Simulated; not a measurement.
**Yb (fcc): from the first guess to the electronic structure**

Aim: bring Yb (fcc) to zero pressure, then compute its bands, density of states and charges. Whether the element takes this structure at low temperature is a separate question.

Computed with an electronic-structure code (DFT HSE06, scalar-relativistic, plane waves, PAW (the target; the first runs use scalar-relativistic PBE+U), unless a step's input says otherwise).

**1. The structure to begin with**

Symmetry: Fm-3m, No. 225, cubic system. Conventional cell: a = 5.490 Å, b = 5.490 Å, c = 5.490 Å, α = 90.00°, β = 90.00°, γ = 90.00°. Around Yb (site symmetry m-3m) lie 12 Yb at 3.88 Å.

As a file:

```cif
data_structure
_symmetry_space_group_name_H-M 'P 1'
_symmetry_Int_Tables_number 1
_cell_length_a 3.8820
_cell_length_b 3.8820
_cell_length_c 3.8820
_cell_angle_alpha 60.000
_cell_angle_beta 60.000
_cell_angle_gamma 60.000
_cell_volume 41.37
loop_
_atom_site_label
_atom_site_type_symbol
_atom_site_fract_x
_atom_site_fract_y
_atom_site_fract_z
_atom_site_occupancy
Yb1 Yb 0.00000 0.00000 0.00000 1
```

**2. At the starting volume (PBE+U, 6×6×6 mesh)**

input.yaml reads:

```yaml
crystal:
  lattice:
    - [0.0, 2.745, 2.745]
    - [2.745, 0.0, 2.745]
    - [2.745, 2.745, 0.0]
  atoms:
    - { symbol: Yb, position: [0.0, 0.0, 0.0] }
basis:
  ecutwfc: 420
  ecutrho_ratio: 4
kpoints:
  mp_grid: { grid: [6, 6, 6] }
hamiltonian:
  xc: pbe
  hubbard: { sites: [{ species: Yb, l: f, u_eff: 6.0 }] }
scf:
  occupations: { method: gaussian, width: 0.05 }
output:
  forces: true
  stress: true
  eigenvalues: true
  populations: true
  hubbard: { sites: [{ species: Yb, l: f }] }
```

What it wrote, shortened:

```text
Warning: RAYON_NUM_THREADS=4 ignored (pool sized by the plan → 4); use --threads N
Yb: projections on atomic orbitals take those of the free atom [Kr 4d10] 4f14 5s2 5p6 5d0 6s2, of charge +0.00 (hamiltonian.pseudopotentials.projection_atoms); the dataset's partial waves leave at most 1.5e-4 of an orbital's norm unspanned inside its sphere
[...]
Pseudopotentials: kind: paw
Pseudopotential: Yb, paw, valence charge 24, recommended cutoff 420 eV (normal), Yb.paw
Functional definition: PBE
[...]
Crystal: 1 atoms, lattice volume = 41.367 Å³
Basis set: ecut = 420 eV, 869 PW (Γ), exchange–correlation on 54×54×54 points (8 copies of the dense FFT grid, shifted against one another)
Bands: 16, of which v1, the nominal top of the filled ones, is band 12 counted from 1 (11 counted from 0)
Symmetry: 48 space group operations
Space group: Fm-3m (ITA 225), of the structure as read, at distance tolerance 3.5e-5 Å
k-points: 16 of 216
[...]
SCF iter   1: F=—  HF=-13794.963515 eV  |F-HF|=—  |Δ(HF+E_count)|=         —  Δρ=5.00e-2  dr2=8.22e-1  ethr=3.10e-3  ⟨swp⟩=5.2  Hψ=1253  notcnv=0
[...]
SCF iter  10: F=-13794.745329 eV  HF=-13794.745329 eV  |F-HF|=2.41e-8  |Δ(HF+E_count)|=   5.03e-8  Δρ=9.03e-6  dr2=2.58e-8  ethr=4.17e-10  ⟨swp⟩=3.7  Hψ=1192  notcnv=0
[...]
SCF converged after 10 iterations
Free energy (F): -13794.745329 eV
[...]
E sigma→0 (E₀):  -13794.745102 eV
Entropy (-TS):   -0.000455 eV (-0.455 meV/atom)
Fermi energy:    8.966401 eV
[...]
--- Forces (eV/Å), atoms counted from 1 ---
  atom   1  Yb    -0.00000000     0.00000000     0.00000000
[...]
--- Stress (GPa, compression-positive) ---
       -0.262156      -0.000000       0.000000
       -0.000000      -0.262156       0.000000
       -0.000000      -0.000000      -0.262156
  P = ⅓ Tr σ = -0.2622 GPa (-2.622 kbar)
--- Band table (eV; the first three rows and the last of 16) ---
  k-point 0: bands = ["-41.9744", "-14.4010", "-14.4010", "-14.4010", "4.2008", "6.5987", "6.6647", "6.6647", "6.6647", "6.7532", "6.7532", "6.7532", "11.9660", "11.9660", "11.9660", "13.8727"]
[...]
Occupation matrices written to <dir>
--- Löwdin populations: 1 site ---
  site symbol       q [e]
     0     Yb     23.9695
  spilling = 0.001271 (of n_electrons = 24.000000)
--- Occupation matrices: 1 shell (run DFT+U table (all-electron-ortho-atomic); ε = 1.74e-3) ---
  Yb0 f_4F: site group Oh (m-3m)
  Yb0 f_4F -      Tr n = 6.9854  λ = 0.996 0.998 0.998 0.998 0.999 0.999 0.999  [7× z3 0.14 (T1u 0.43) T1u(0.43)]
  Tr n, λ and their labels are of the run-group-symmetrised matrices; stabiliser: 96 of 96 elements of G0×{1,Θ} (closed), max defect 5.4e-15 at τ = 3.7e-4
```

Run time: 1.1 s. Hardware: 4 threads of an Arm CPU, shared host; peak memory 0.29 GiB.

In short: volume 41.367 Å³/atom, pressure -0.26 GPa, gap on the mesh 0.16 eV.

**3. Next volume: 41.202 Å³/atom (PBE+U, 6×6×6 mesh)**

Changes to input.yaml since step 2:

```diff
@@ -2,5 +2,5 @@
   lattice:
-    - [0.0, 2.745, 2.745]
-    - [2.745, 0.0, 2.745]
-    - [2.745, 2.745, 0.0]
+    - [0.0, 2.7413351091, 2.7413351091]
+    - [2.7413351091, 0.0, 2.7413351091]
+    - [2.7413351091, 2.7413351091, 0.0]
   atoms:
```

What it wrote, shortened:

```text
Warning: RAYON_NUM_THREADS=4 ignored (pool sized by the plan → 4); use --threads N
Yb: projections on atomic orbitals take those of the free atom [Kr 4d10] 4f14 5s2 5p6 5d0 6s2, of charge +0.00 (hamiltonian.pseudopotentials.projection_atoms); the dataset's partial waves leave at most 1.5e-4 of an orbital's norm unspanned inside its sphere
[...]
[... 3 set-up lines as earlier in the session ...]
[...]
Crystal: 1 atoms, lattice volume = 41.202 Å³
Basis set: ecut = 420 eV, 821 PW (Γ), exchange–correlation on 54×54×54 points (8 copies of the dense FFT grid, shifted against one another)
Bands: 16, of which v1, the nominal top of the filled ones, is band 12 counted from 1 (11 counted from 0)
[... 2 set-up lines as earlier in the session ...]
k-points: 16 of 216
[...]
--- Stress (GPa, compression-positive) ---
       -0.197772       0.000000      -0.000000
        0.000000      -0.197772       0.000000
       -0.000000       0.000000      -0.197772
  P = ⅓ Tr σ = -0.1978 GPa (-1.978 kbar)
--- Band table (eV; the first three rows and the last of 16) ---
  k-point 0: bands = ["-41.9262", "-14.3514", "-14.3514", "-14.3514", "4.2352", "6.6448", "6.7113", "6.7113", "6.7113", "6.8005", "6.8005", "6.8005", "12.0134", "12.0134", "12.0134", "13.9279"]
[...]
Occupation matrices written to <dir>
--- Löwdin populations: 1 site ---
  site symbol       q [e]
     0     Yb     23.9697
  spilling = 0.001261 (of n_electrons = 24.000000)
--- Occupation matrices: 1 shell (run DFT+U table (all-electron-ortho-atomic); ε = 4.94e-4) ---
  Yb0 f_4F: site group Oh (m-3m)
  Yb0 f_4F -      Tr n = 6.9853  λ = 0.996 0.998 0.998 0.998 0.999 0.999 0.999  [xyz 1.00 (A2u 1.00) A2u(1.00) | 3× z3 0.33 (T1u 1.00) T1u(1.00) | 3× z(x2-y2) 0.33 (T2u 1.00) T2u(1.00)]
  Tr n, λ and their labels are of the run-group-symmetrised matrices; stabiliser: 96 of 96 elements of G0×{1,Θ} (closed), max defect 5.9e-15 at τ = 1.0e-4
```

Wall time 0.83 s (4 threads of an Arm CPU, shared host); peak memory 0.29 GiB.

In short: volume 41.202 Å³/atom, pressure -0.20 GPa, gap on the mesh 0.16 eV.

**4. Stepping to 40.715 Å³/atom (PBE+U, 6×6×6 mesh)**

Changes to input.yaml since step 3:

```diff
@@ -2,5 +2,5 @@
   lattice:
-    - [0.0, 2.7413351091, 2.7413351091]
-    - [2.7413351091, 0.0, 2.7413351091]
-    - [2.7413351091, 2.7413351091, 0.0]
+    - [0.0, 2.7305025331, 2.7305025331]
+    - [2.7305025331, 0.0, 2.7305025331]
+    - [2.7305025331, 2.7305025331, 0.0]
   atoms:
```

What it wrote, shortened:

```text
Warning: RAYON_NUM_THREADS=4 ignored (pool sized by the plan → 4); use --threads N
Yb: projections on atomic orbitals take those of the free atom [Kr 4d10] 4f14 5s2 5p6 5d0 6s2, of charge +0.00 (hamiltonian.pseudopotentials.projection_atoms); the dataset's partial waves leave at most 1.5e-4 of an orbital's norm unspanned inside its sphere
[...]
[... 3 set-up lines as earlier in the session ...]
[...]
Crystal: 1 atoms, lattice volume = 40.715 Å³
Basis set: ecut = 420 eV, 821 PW (Γ), exchange–correlation on 54×54×54 points (8 copies of the dense FFT grid, shifted against one another)
Bands: 16, of which v1, the nominal top of the filled ones, is band 12 counted from 1 (11 counted from 0)
[... 1 set-up line as earlier in the session ...]
Space group: Fm-3m (ITA 225), of the structure as read, at distance tolerance 3.4e-5 Å
k-points: 16 of 216
[...]
--- Stress (GPa, compression-positive) ---
       -0.006414      -0.000000       0.000000
       -0.000000      -0.006414       0.000000
       -0.000000       0.000000      -0.006414
  P = ⅓ Tr σ = -0.0064 GPa (-0.064 kbar)
--- Band table (eV; the first three rows and the last of 16) ---
  k-point 0: bands = ["-41.7831", "-14.2042", "-14.2042", "-14.2042", "4.3378", "6.7814", "6.8496", "6.8496", "6.8496", "6.9407", "6.9407", "6.9407", "12.1546", "12.1546", "12.1546", "14.0923"]
[...]
Occupation matrices written to <dir>
--- Löwdin populations: 1 site ---
  site symbol       q [e]
     0     Yb     23.9705
  spilling = 0.001230 (of n_electrons = 24.000000)
--- Occupation matrices: 1 shell (run DFT+U table (all-electron-ortho-atomic); ε = 8.46e-4) ---
  Yb0 f_4F: site group Oh (m-3m)
  Yb0 f_4F -      Tr n = 6.9848  λ = 0.996 0.998 0.998 0.998 0.999 0.999 0.999  [xyz 1.00 (A2u 1.00) A2u(1.00) | 3× z3 0.33 (T1u 1.00) T1u(1.00) | 3× z(x2-y2) 0.33 (T2u 1.00) T2u(1.00)]
  Tr n, λ and their labels are of the run-group-symmetrised matrices; stabiliser: 96 of 96 elements of G0×{1,Θ} (closed), max defect 5.5e-15 at τ = 1.8e-4
```

Run time: 0.81 s. Hardware: 4 threads of an Arm CPU, shared host; peak memory 0.29 GiB.

Read off: volume 40.715 Å³/atom, pressure -0.01 GPa, gap on the mesh 0.16 eV.

**5. First run at HSE06**

Changes to input.yaml since step 4:

```diff
@@ -11,6 +11,5 @@
 kpoints:
-  mp_grid: { grid: [6, 6, 6] }
+  mp_grid: { grid: [8, 8, 8] }
 hamiltonian:
-  xc: pbe
-  hubbard: { sites: [{ species: Yb, l: f, u_eff: 6.0 }] }
+  xc: hse06
 scf:
@@ -21,3 +20 @@
   eigenvalues: true
-  populations: true
-  hubbard: { sites: [{ species: Yb, l: f }] }
```

What it wrote, shortened:

```text
Warning: output.stress: scf.convergence.dr2_threshold = 1e-7 eV (the SCF's general default) is looser than the 1e-10 eV advised for a printed stress (1e-10 eV for each atom of the cell: 1). What an SCF threshold leaves in a stress goes as its square root, and in the free energy as the [...]
Warning: output.stress: scf.exx.energy_threshold = 1e-6 eV is looser than the 1e-8 eV advised for a stress under a hybrid functional (1e-8 eV for each atom of the cell: 1). Every SCF of the exchange loop can meet its threshold on dr2 while the loop round them stops early: no threshold on [...]
Warning: RAYON_NUM_THREADS=4 ignored (pool sized by the plan → 4); use --threads N
[...]
[... 2 set-up lines as earlier in the session ...]
Functional definition: HSE06
[...]
Crystal: 1 atoms, lattice volume = 40.715 Å³
Basis set: ecut = 420 eV, 821 PW (Γ), exchange–correlation on 54×54×54 points (8 copies of the dense FFT grid, shifted against one another)
Bands: 16, of which v1, the nominal top of the filled ones, is band 12 counted from 1 (11 counted from 0)
[... 1 set-up line as earlier in the session ...]
[...]
hybrid outer 3: dexx = +3.935e-9 eV, tail = 4.26e-9 eV, Δε = 3.82e-4 eV (about 7.95e-5 eV left of the loop's levels), ΔF = 9.66e-29 eV/Å (tail 9.31e-29)
at 1 of the mixer's solves, all of them in the SCFs whose states led to this one, it left a direction of its history that read negative out of its fit and stepped the other way along it
hybrid SCF converged: 3 outer / 20 inner (+8 warm-up), last move |dexx| = 3.93e-9 eV, tail = 4.26e-9 eV
Stability not checked: this state was not tested for a lower state beside it, because the functional holds exact exchange (a hybrid, or Hartree-Fock), whose exchange loop this test does not read (fock_operator; see scf.lower_state_search)
Free energy (F): -13793.868440 eV
Frozen-core exchange: fock
[...]
E sigma→0 (E₀):  -13793.867898 eV
Entropy (-TS):   -0.001085 eV (-1.085 meV/atom)
Fermi energy:    9.212586 eV
[...]
--- Forces (eV/Å), atoms counted from 1 ---
  atom   1  Yb     0.00000000    -0.00000000    -0.00000000
[...]
--- Stress (GPa, compression-positive) ---
        0.725215      -0.000000       0.000000
       -0.000000       0.725215      -0.000000
        0.000000       0.000000       0.725215
  P = ⅓ Tr σ = 0.7252 GPa (7.252 kbar)
--- Band table (eV; the first three rows and the last of 29) ---
  k-point 0: bands = ["-44.6235", "-15.7629", "-15.7629", "-15.7629", "3.6204", "7.4000", "7.4482", "7.4482", "7.4482", "7.5215", "7.5215", "7.5215", "12.8665", "12.8665", "12.8665", "14.9550"]
[...]
```

It took 28 s on 4 threads of an Arm CPU, shared host; peak memory 2 GiB.

This gives: volume 40.715 Å³/atom, pressure 0.73 GPa, a metal on this mesh.

**6. Stepping to 40.912 Å³/atom**

Changes to input.yaml since step 5:

```diff
@@ -2,5 +2,5 @@
   lattice:
-    - [0.0, 2.7305025331, 2.7305025331]
-    - [2.7305025331, 0.0, 2.7305025331]
-    - [2.7305025331, 2.7305025331, 0.0]
+    - [0.0, 2.7348959067, 2.7348959067]
+    - [2.7348959067, 0.0, 2.7348959067]
+    - [2.7348959067, 2.7348959067, 0.0]
   atoms:
```

What it wrote, shortened:

```text
Warning: output.stress: scf.convergence.dr2_threshold = 1e-7 eV (the SCF's general default) is looser than the 1e-10 eV advised for a printed stress (1e-10 eV for each atom of the cell: 1). What an SCF threshold leaves in a stress goes as its square root, and in the free energy as the [...]
Warning: output.stress: scf.exx.energy_threshold = 1e-6 eV is looser than the 1e-8 eV advised for a stress under a hybrid functional (1e-8 eV for each atom of the cell: 1). Every SCF of the exchange loop can meet its threshold on dr2 while the loop round them stops early: no threshold on [...]
Warning: RAYON_NUM_THREADS=4 ignored (pool sized by the plan → 4); use --threads N
[...]
[... 3 set-up lines as earlier in the session ...]
[...]
Crystal: 1 atoms, lattice volume = 40.912 Å³
Basis set: ecut = 420 eV, 821 PW (Γ), exchange–correlation on 54×54×54 points (8 copies of the dense FFT grid, shifted against one another)
Bands: 16, of which v1, the nominal top of the filled ones, is band 12 counted from 1 (11 counted from 0)
[... 1 set-up line as earlier in the session ...]
[...]
hybrid outer 3: dexx = +4.102e-9 eV, tail = 3.37e-9 eV, Δε = 4.38e-4 eV (about 8.23e-5 eV left of the loop's levels), ΔF = 8.39e-29 eV/Å (tail 8.61e-29)
at 1 of the mixer's solves, all of them in the SCFs whose states led to this one, it left a direction of its history that read negative out of its fit and stepped the other way along it
hybrid SCF converged: 3 outer / 20 inner (+7 warm-up), last move |dexx| = 4.10e-9 eV, tail = 3.37e-9 eV
Stability not checked: this state was not tested for a lower state beside it, because the functional holds exact exchange (a hybrid, or Hartree-Fock), whose exchange loop this test does not read (fock_operator; see scf.lower_state_search)
Free energy (F): -13793.869285 eV
Frozen-core exchange: fock
[...]
E sigma→0 (E₀):  -13793.868736 eV
Entropy (-TS):   -0.001097 eV (-1.097 meV/atom)
Fermi energy:    9.156644 eV
[...]
--- Forces (eV/Å), atoms counted from 1 ---
  atom   1  Yb     0.00000000     0.00000000     0.00000000
[...]
--- Stress (GPa, compression-positive) ---
        0.641511       0.000000       0.000000
        0.000000       0.641511      -0.000000
        0.000000      -0.000000       0.641511
  P = ⅓ Tr σ = 0.6415 GPa (6.415 kbar)
--- Band table (eV; the first three rows and the last of 29) ---
  k-point 0: bands = ["-44.6807", "-15.8221", "-15.8221", "-15.8221", "3.5800", "7.3453", "7.3929", "7.3929", "7.3929", "7.4656", "7.4656", "7.4656", "12.8086", "12.8086", "12.8086", "14.8875"]
[...]
```

Run time: 28 s. Hardware: 4 threads of an Arm CPU, shared host; peak memory 2 GiB.

In short: volume 40.912 Å³/atom, pressure 0.64 GPa, a metal on this mesh.

**7. Next volume: 42.621 Å³/atom**

Changes to input.yaml since step 6:

```diff
@@ -2,5 +2,5 @@
   lattice:
-    - [0.0, 2.7348959067, 2.7348959067]
-    - [2.7348959067, 0.0, 2.7348959067]
-    - [2.7348959067, 2.7348959067, 0.0]
+    - [0.0, 2.7724504359, 2.7724504359]
+    - [2.7724504359, 0.0, 2.7724504359]
+    - [2.7724504359, 2.7724504359, 0.0]
   atoms:
```

What it wrote, shortened:

```text
Warning: output.stress: scf.convergence.dr2_threshold = 1e-7 eV (the SCF's general default) is looser than the 1e-10 eV advised for a printed stress (1e-10 eV for each atom of the cell: 1). What an SCF threshold leaves in a stress goes as its square root, and in the free energy as the [...]
Warning: output.stress: scf.exx.energy_threshold = 1e-6 eV is looser than the 1e-8 eV advised for a stress under a hybrid functional (1e-8 eV for each atom of the cell: 1). Every SCF of the exchange loop can meet its threshold on dr2 while the loop round them stops early: no threshold on [...]
Warning: RAYON_NUM_THREADS=4 ignored (pool sized by the plan → 4); use --threads N
[...]
[... 3 set-up lines as earlier in the session ...]
[...]
Crystal: 1 atoms, lattice volume = 42.621 Å³
Basis set: ecut = 420 eV, 869 PW (Γ), exchange–correlation on 54×54×54 points (8 copies of the dense FFT grid, shifted against one another)
Bands: 16, of which v1, the nominal top of the filled ones, is band 12 counted from 1 (11 counted from 0)
[... 1 set-up line as earlier in the session ...]
[...]
SCF iter   2: F=-13793.872681 eV  HF=-13793.872681 eV  |F-HF|=9.28e-11  |Δ(HF+E_count)|=   1.11e-9  Δρ=1.82e-6  dr2=5.43e-10  ethr=2.06e-11  ⟨swp⟩=4.0  Hψ=1318  notcnv=0
[...]
hybrid outer 3: dexx = +3.793e-9 eV, tail = 1.99e-9 eV, Δε = 3.92e-4 eV (about 5.74e-5 eV left of the loop's levels), ΔF = 6.99e-29 eV/Å (tail 6.40e-29)
hybrid SCF converged: 3 outer / 20 inner (+8 warm-up), last move |dexx| = 3.79e-9 eV, tail = 1.99e-9 eV
Stability not checked: this state was not tested for a lower state beside it, because the functional holds exact exchange (a hybrid, or Hartree-Fock), whose exchange loop this test does not read (fock_operator; see scf.lower_state_search)
Free energy (F): -13793.872681 eV
Frozen-core exchange: fock
[...]
E sigma→0 (E₀):  -13793.871883 eV
Entropy (-TS):   -0.001596 eV (-1.596 meV/atom)
Fermi energy:    8.695175 eV
[...]
--- Forces (eV/Å), atoms counted from 1 ---
  atom   1  Yb     0.00000000    -0.00000000    -0.00000000
[...]
--- Stress (GPa, compression-positive) ---
        0.033602      -0.000000       0.000000
       -0.000000       0.033602      -0.000000
        0.000000       0.000000       0.033602
  P = ⅓ Tr σ = 0.0336 GPa (0.336 kbar)
--- Band table (eV; the first three rows and the last of 29) ---
  k-point 0: bands = ["-45.1596", "-16.3167", "-16.3167", "-16.3167", "3.2457", "6.8871", "6.9308", "6.9308", "6.9308", "6.9985", "6.9985", "6.9985", "12.3256", "12.3256", "12.3256", "14.3254"]
[...]
```

It took 31 s on 4 threads of an Arm CPU, shared host; peak memory 2.3 GiB.

This gives: volume 42.621 Å³/atom, pressure 0.03 GPa, a metal on this mesh.

**8. Pressure against volume so far**

| step | level | mesh | relaxed | volume (Å³/atom) | pressure (GPa) |
| --- | --- | --- | --- | --- | --- |
| 2 | PBE+U | 6×6×6 | nothing | 41.367 | -0.26 |
| 3 | PBE+U | 6×6×6 | nothing | 41.202 | -0.20 |
| 4 | PBE+U | 6×6×6 | nothing | 40.715 | -0.01 |
| 5 | HSE06 | 8×8×8 | nothing | 40.715 | 0.73 |
| 6 | HSE06 | 8×8×8 | nothing | 40.912 | 0.64 |
| 7 | HSE06 | 8×8×8 | nothing | 42.621 | 0.03 |

How the cell compares, before and after:

| cell as typed | before | after | change |
| --- | --- | --- | --- |
| a (Å) | 3.882 | 3.921 | +1.0 % |
| b (Å) | 3.882 | 3.921 | +1.0 % |
| c (Å) | 3.882 | 3.921 | +1.0 % |
| volume (Å³/atom) | 41.367 | 42.621 | +3.0 % |
| shortest distance (Å) | 3.882 | 3.921 | +1.0 % |
| space group | Fm-3m | Fm-3m | same |

(Continued in part 2 of 2.)
